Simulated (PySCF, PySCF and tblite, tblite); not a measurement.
# C3H13PSi2: a path driven as pyramidal inversion, and NMR exchange

Aim: the barrier and rate of pyramidal inversion in C3H13PSi2 (`CC(C)[SiH2][SiH2]P`), and what it does to NMR lines.

Programs: PySCF 2.14.0 with density-fitted response routines of our own, and tblite 0.8.0. All values are computed, except where a source is named. Atoms count from 0 throughout.

## 1. The starting structure

19 atoms, charge 0, multiplicity 1; geometry from: force field or distance geometry start.

Bonds of the start (Å): C0–C1 1.54, C0–H6 1.09, C0–H7 1.09, C0–H8 1.10, C1–C2 1.52, C1–H9 1.09, C1–Si3 1.91, C2–H10 1.10, C2–H11 1.09, C2–H12 1.10, P5–H17 1.42, P5–H18 1.42, Si3–H13 1.48, Si3–H14 1.50, Si3–Si4 2.31, Si4–H15 1.49, Si4–H16 1.48, Si4–P5 2.23.

## 2. GFN2-xTB relaxation, start minimum

What the job is given:

```
{"job": {"xc": "GFN2-xTB", "basis": "xTB", "kind": "relax"}, "charge": 0, "multiplicity": 1}
C     -1.705600    -1.116700    -0.195700
C     -1.036500     0.231400    -0.508400
C     -2.096600     1.294100    -0.739200
Si     0.233600     0.763300     0.816500
Si     2.034500    -0.682700     0.838300
P      3.069100    -0.687600    -1.137100
H     -0.984200    -1.922400    -0.103900
H     -2.397400    -1.383400    -0.996900
H     -2.284300    -1.073900     0.738600
H     -0.475900     0.110400    -1.430900
H     -2.717600     1.467600     0.151100
H     -1.659800     2.251700    -1.028800
H     -2.783400     0.995300    -1.542400
H      0.700700     2.137400     0.518900
H     -0.437100     0.786200     2.157100
H      3.032500    -0.274400     1.865700
H      1.599100    -2.069000     1.119900
H      4.222200    -1.409000    -0.727500
H      3.676800     0.590900    -1.019900
```

Launch:

```console
> OMP_NUM_THREADS=1 python ens_run.py task.json out
```

One launch serves the whole session.

The log of the run:

```text
step      E/eV     max force
  0    -517.14012    0.698
  1    -517.17801    0.493
  2    -517.19650    0.246
  3    -517.20273    0.322
  4    -517.21795    0.319
  5    -517.22326    0.149
  6    -517.22600    0.113
  7    -517.22779    0.121
  8    -517.23042    0.165
  9    -517.23316    0.142
 10    -517.23573    0.113
 11    -517.23748    0.074
 12    -517.23858    0.089
 13    -517.23922    0.076
 14    -517.23961    0.041
 15    -517.23988    0.038
 16    -517.24013    0.035
 17    -517.24038    0.036
 18    -517.24063    0.039
 19    -517.24086    0.037
 20    -517.24106    0.033
 21    -517.24124    0.034
 22    -517.24143    0.035
 23    -517.24164    0.037
 24    -517.24186    0.037
 25    -517.24208    0.033
 26    -517.24225    0.027
 27    -517.24240    0.032
 28    -517.24253    0.032
 29    -517.24264    0.026
 30    -517.24273    0.027
 31    -517.24282    0.025
 32    -517.24294    0.035
 33    -517.24311    0.037
 34    -517.24331    0.036
 35    -517.24352    0.034
 36    -517.24369    0.028
 37    -517.24383    0.028
 38    -517.24396    0.023
 39    -517.24410    0.031
 40    -517.24427    0.033
 41    -517.24451    0.042
 42    -517.24483    0.053
 43    -517.24523    0.052
 44    -517.24565    0.044
 45    -517.24602    0.041
 46    -517.24634    0.038
 47    -517.24662    0.043
 48    -517.24692    0.045
 49    -517.24722    0.048
 50    -517.24747    0.042
 51    -517.24762    0.030
 52    -517.24772    0.026
 53    -517.24782    0.025
 54    -517.24792    0.031
 55    -517.24803    0.026
 56    -517.24813    0.025
 57    -517.24826    0.029
 58    -517.24842    0.043
 59    -517.24861    0.050
 60    -517.24878    0.034
 61    -517.24890    0.021
 62    -517.24903    0.031
 63    -517.24916    0.053
 64    -517.24942    0.068
 65    -517.24973    0.058
 66    -517.25004    0.032
 67    -517.25027    0.036
 68    -517.25055    0.060
 69    -517.25094    0.099
 70    -517.25145    0.118
 71    -517.25204    0.085
 72    -517.25285    0.076
 73    -517.25315    0.064
 74    -517.25364    0.042
 75    -517.25388    0.039
 76    -517.25412    0.040
 77    -517.25442    0.064
 78    -517.25485    0.066
 79    -517.25548    0.065
 80    -517.25607    0.038
 81    -517.25642    0.061
 82    -517.25667    0.045
 83    -517.25705    0.044
 84    -517.25752    0.040
 85    -517.25768    0.038
 86    -517.25798    0.044
 87    -517.25825    0.051
 88    -517.25865    0.048
 89    -517.25902    0.039
 90    -517.25935    0.040
 91    -517.25961    0.038
 92    -517.25989    0.041
 93    -517.26024    0.048
 94    -517.26070    0.055
 95    -517.26135    0.059
 96    -517.26201    0.062
 97    -517.26253    0.069
 98    -517.26313    0.082
 99    -517.26376    0.066
100    -517.26453    0.066
101    -517.26527    0.054
102    -517.26588    0.044
103    -517.26633    0.047
104    -517.26687    0.045
105    -517.26730    0.044
106    -517.26769    0.056
107    -517.26811    0.058
108    -517.26863    0.053
109    -517.26924    0.067
110    -517.26984    0.052
111    -517.27040    0.060
112    -517.27076    0.055
113    -517.27118    0.042
114    -517.27151    0.042
115    -517.27180    0.041
116    -517.27204    0.036
117    -517.27227    0.031
118    -517.27248    0.032
119    -517.27266    0.045
120    -517.27285    0.038
121    -517.27307    0.036
122    -517.27329    0.038
123    -517.27350    0.036
124    -517.27368    0.031
125    -517.27381    0.025
126    -517.27393    0.022
127    -517.27405    0.023
128    -517.27415    0.019
129    -517.27423    0.019
130    -517.27429    0.019
131    -517.27436    0.017
132    -517.27444    0.020
133    -517.27453    0.024
134    -517.27461    0.024
135    -517.27470    0.023
136    -517.27481    0.026
137    -517.27491    0.025
138    -517.27499    0.020
139    -517.27505    0.017
140    -517.27511    0.019
141    -517.27516    0.018
142    -517.27519    0.013
143    -517.27522    0.009
144    -517.27523    0.008
145    -517.27524    0.008
146    -517.27525    0.006
147    -517.27525    0.007
148    -517.27526    0.009
149    -517.27527    0.011
150    -517.27528    0.008
151    -517.27528    0.004
152    -517.27528    0.004
153    -517.27529    0.005
154    -517.27529    0.006
155    -517.27529    0.005
156    -517.27529    0.002
```

The energy fell by 0.135 eV, and the atoms moved 0.58 Å (root mean square).

## 3. Relaxed scan, inversion

What the job is given:

```
{"job": {"xc": "GFN2-xTB", "basis": "xTB", "coordinate": [["t", [18, 4, 17, 5], 0.3333333333333333], ["t", [4, 17, 18, 5], 0.3333333333333333], ["t", [17, 18, 4, 5], 0.3333333333333333]], "kind": "drive"}, "charge": 0, "multiplicity": 1}
C     -1.319426    -1.054466    -0.512639
C     -0.899788     0.412963    -0.542030
C     -2.127671     1.313801    -0.636912
Si     0.185681     0.842908     0.976718
Si     2.035281    -0.558433     1.079630
P      2.482260    -1.414253    -0.949056
H     -0.446960    -1.707978    -0.529914
H     -1.935924    -1.295056    -1.378390
H     -1.896890    -1.272776     0.384190
H     -0.300842     0.565332    -1.448745
H     -2.763389     1.183274     0.236461
H     -1.838208     2.360782    -0.692746
H     -2.714979     1.073937    -1.522765
H      0.548233     2.265915     0.876857
H     -0.644982     0.720813     2.182974
H      3.228198     0.117031     1.614240
H      1.867850    -1.752032     1.919818
H      3.831268    -1.602758    -0.729282
H      2.700484    -0.189754    -1.553309
```

The log of the run:

```text
point  coordinate     E/eV
  0    -42.300     -517.12778
  1    -29.800     -516.76834
  2    -15.500     -516.41139
  3     -0.200     -516.25312
  4     15.500     -516.41156
  5     29.700     -516.75658
  6     42.200     -517.10485
  7     51.900     -517.24752
```

The highest point is number 3, 20.2 kcal/mol above the first.

## 4. Nudged elastic band, leg 1

The job, as its differences from that of step 3:

```diff
@@ -1,2 +1,2 @@
-{"job": {"xc": "GFN2-xTB", "basis": "xTB", "coordinate": [["t", [18, 4, 17, 5], 0.3333333333333333], ["t", [4, 17, 18, 5], 0.3333333333333333], ["t", [17, 18, 4, 5], 0.3333333333333333]], "kind": "drive"}, "charge": 0, "multiplicity": 1}
+{"job": {"xc": "GFN2-xTB", "basis": "xTB", "kind": "neb"}, "charge": 0, "multiplicity": 1}
 C     -1.319426    -1.054466    -0.512639
```

The log of the run:

```text
image   E - E0 / eV
  0       0.0000
  1       0.0851
  2       1.0479
  3       0.0552
  4       0.0353
  5       0.0240
  6       0.0219
```

The highest point is number 2, 24.2 kcal/mol above the first.

## 5. Saddle search, leg 1

What the job is given:

```
{"job": {"xc": "GFN2-xTB", "basis": "xTB", "kind": "saddle"}, "charge": 0, "multiplicity": 1}
C     -1.291552    -1.070815    -0.425585
C     -0.893413     0.402950    -0.456014
C     -2.128464     1.290183    -0.587039
Si     0.147055     0.876523     1.079948
Si     2.060655    -0.430779     1.285359
P      2.836210    -0.989641    -0.687559
H     -0.407982    -1.707431    -0.417601
H     -1.883601    -1.325160    -1.304627
H     -1.887897    -1.294611     0.457425
H     -0.273086     0.556086    -1.347246
H     -2.774780     1.176473     0.280899
H     -1.845062     2.337532    -0.663417
H     -2.702191     1.025837    -1.474586
H      0.464126     2.310085     0.975988
H     -0.714981     0.740987     2.265872
H      3.148425     0.237026     2.020763
H      1.913632    -1.761925     1.879528
H      3.323940    -2.169116    -1.105493
H      2.908966    -0.204205    -1.776616
```

The log of the run:

```text
step      E/eV     max force
  0    -516.22735   0.0693
  1    -516.23331   0.0589
  2    -516.23606   0.1811
  3    -516.23513   0.0446
  4    -516.23740   0.0638
  5    -516.23957   0.0709
  6    -516.24179   0.0486
  7    -516.24432   0.0966
  8    -516.24296   0.0287
  9    -516.24441   0.0366
 10    -516.24576   0.0429
 11    -516.24677   0.0314
 12    -516.24807   0.0516
 13    -516.24925   0.0697
 14    -516.25035   0.0765
 15    -516.25136   0.0778
 16    -516.25293   0.0565
 17    -516.25408   0.1185
 18    -516.25354   0.0387
 19    -516.25428   0.0462
 20    -516.25496   0.0549
 21    -516.25564   0.0446
 22    -516.25634   0.0736
 23    -516.25695   0.0804
 24    -516.25745   0.0519
 25    -516.25672   0.2035
 26    -516.25787   0.0279
 27    -516.25815   0.0487
 28    -516.25837   0.0388
 29    -516.25846   0.0149
 30    -516.25849   0.0094
 31    -516.25851   0.0014
lowest wavenumbers (cm-1): -733.2 34.6 55.4 82.5 90.5 141.2
```

Point group C1; 1 imaginary mode, 733i cm⁻¹, carried by H17, H18, P5. Steps downhill from it reached both ends.

## 6. Shieldings, start: B3LYP/pcSseg-1

What the job is given:

```
{"job": {"kind": "nmr", "xc": "B3LYP", "basis": "pcSseg-1", "pop": false}, "charge": 0, "multiplicity": 1}
C     -1.319426    -1.054466    -0.512639
C     -0.899788     0.412963    -0.542030
C     -2.127671     1.313801    -0.636912
Si     0.185681     0.842908     0.976718
Si     2.035281    -0.558433     1.079630
P      2.482260    -1.414253    -0.949056
H     -0.446960    -1.707978    -0.529914
H     -1.935924    -1.295056    -1.378390
H     -1.896890    -1.272776     0.384190
H     -0.300842     0.565332    -1.448745
H     -2.763389     1.183274     0.236461
H     -1.838208     2.360782    -0.692746
H     -2.714979     1.073937    -1.522765
H      0.548233     2.265915     0.876857
H     -0.644982     0.720813     2.182974
H      3.228198     0.117031     1.614240
H      1.867850    -1.752032     1.919818
H      3.831268    -1.602758    -0.729282
H      2.700484    -0.189754    -1.553309
```

The log of the run:

```text
coarse grid: 16192 points
cycle   1  E = -1042.4108898289  dE =  1.115e-01  |g| = 4.368e-01  |ddm| = 3.712e+00
cycle   2  E = -1042.3750275868  dE =  3.586e-02  |g| = 5.695e-01  |ddm| = 9.614e-01
cycle   3  E = -1042.4631181607  dE = -8.809e-02  |g| = 5.225e-02  |ddm| = 5.948e-01
cycle   4  E = -1042.4637117033  dE = -5.935e-04  |g| = 2.463e-02  |ddm| = 7.598e-02
cycle   5  E = -1042.4638522683  dE = -1.406e-04  |g| = 4.773e-03  |ddm| = 2.268e-02
cycle   6  E = -1042.4638578877  dE = -5.619e-06  |g| = 8.985e-04  |ddm| = 5.972e-03
final grid: 139240 points
cycle   7  E = -1042.5007075796  dE = -2.897e-05  |g| = 5.997e-03  |ddm| = 2.615e-02
cycle   8  E = -1042.5007009491  dE =  6.630e-06  |g| = 7.766e-03  |ddm| = 1.209e-02
cycle   9  E = -1042.5007167097  dE = -1.576e-05  |g| = 6.012e-04  |ddm| = 7.167e-03
cycle  10  E = -1042.5007167921  dE = -8.235e-08  |g| = 1.710e-04  |ddm| = 7.251e-04
cycle  11  E = -1042.5007167989  dE = -6.782e-09  |g| = 3.895e-05  |ddm| = 1.563e-04
cycle  12  E = -1042.5007167992  dE = -3.363e-10  |g| = 6.706e-06  |ddm| = 5.466e-05
converged SCF energy = -1042.5007167992

GIAO shielding tensors (ppm)
atom      isotropic    diamagn.    paramagn.     s11        s22        s33       span
  0 C      157.984     248.822     -90.837    142.658    151.356    179.938     37.280
  1 C      164.374     250.629     -86.256    157.496    166.523    169.102     11.606
  2 C      157.398     244.972     -87.574    140.860    148.689    182.644     41.785
  3 Si     394.911     881.952    -487.041    353.116    368.415    463.202    110.085
  4 Si     429.759     881.091    -451.332    407.249    422.813    459.214     51.965
  5 P      607.701     967.949    -360.248    540.943    590.320    691.840    150.897
  6 H       30.106      32.371      -2.266     24.102     30.390     35.825     11.723
  7 H       30.554      30.898      -0.344     26.630     27.778     37.255     10.626
  8 H       30.999      31.962      -0.962     27.923     28.922     36.153      8.230
  9 H       30.818      34.401      -3.583     26.457     30.466     35.530      9.073
 10 H       30.876      29.939       0.937     27.224     29.059     36.343      9.119
 11 H       30.431      29.678       0.753     25.612     28.549     37.132     11.520
 12 H       30.466      29.166       1.300     26.095     27.880     37.424     11.329
 13 H       28.007      30.978      -2.970     24.295     26.372     33.355      9.060
 14 H       28.227      30.984      -2.756     24.928     26.775     32.980      8.052
 15 H       27.689      29.743      -2.055     23.352     25.722     33.992     10.640
 16 H       28.032      30.080      -2.048     24.954     25.593     33.550      8.596
 17 H       30.612      29.448       1.165     24.972     27.124     39.740     14.768
 18 H       31.009      31.838      -0.829     25.439     29.364     38.222     12.783
```

Wall time 17 s (1 thread of AMD EPYC 9R45, shared host); peak memory 0.99 GiB.

This run: HOMO -7.19 eV, LUMO -0.47 eV; dipole 0.69 D.

(Continued in part 2 of 2.)
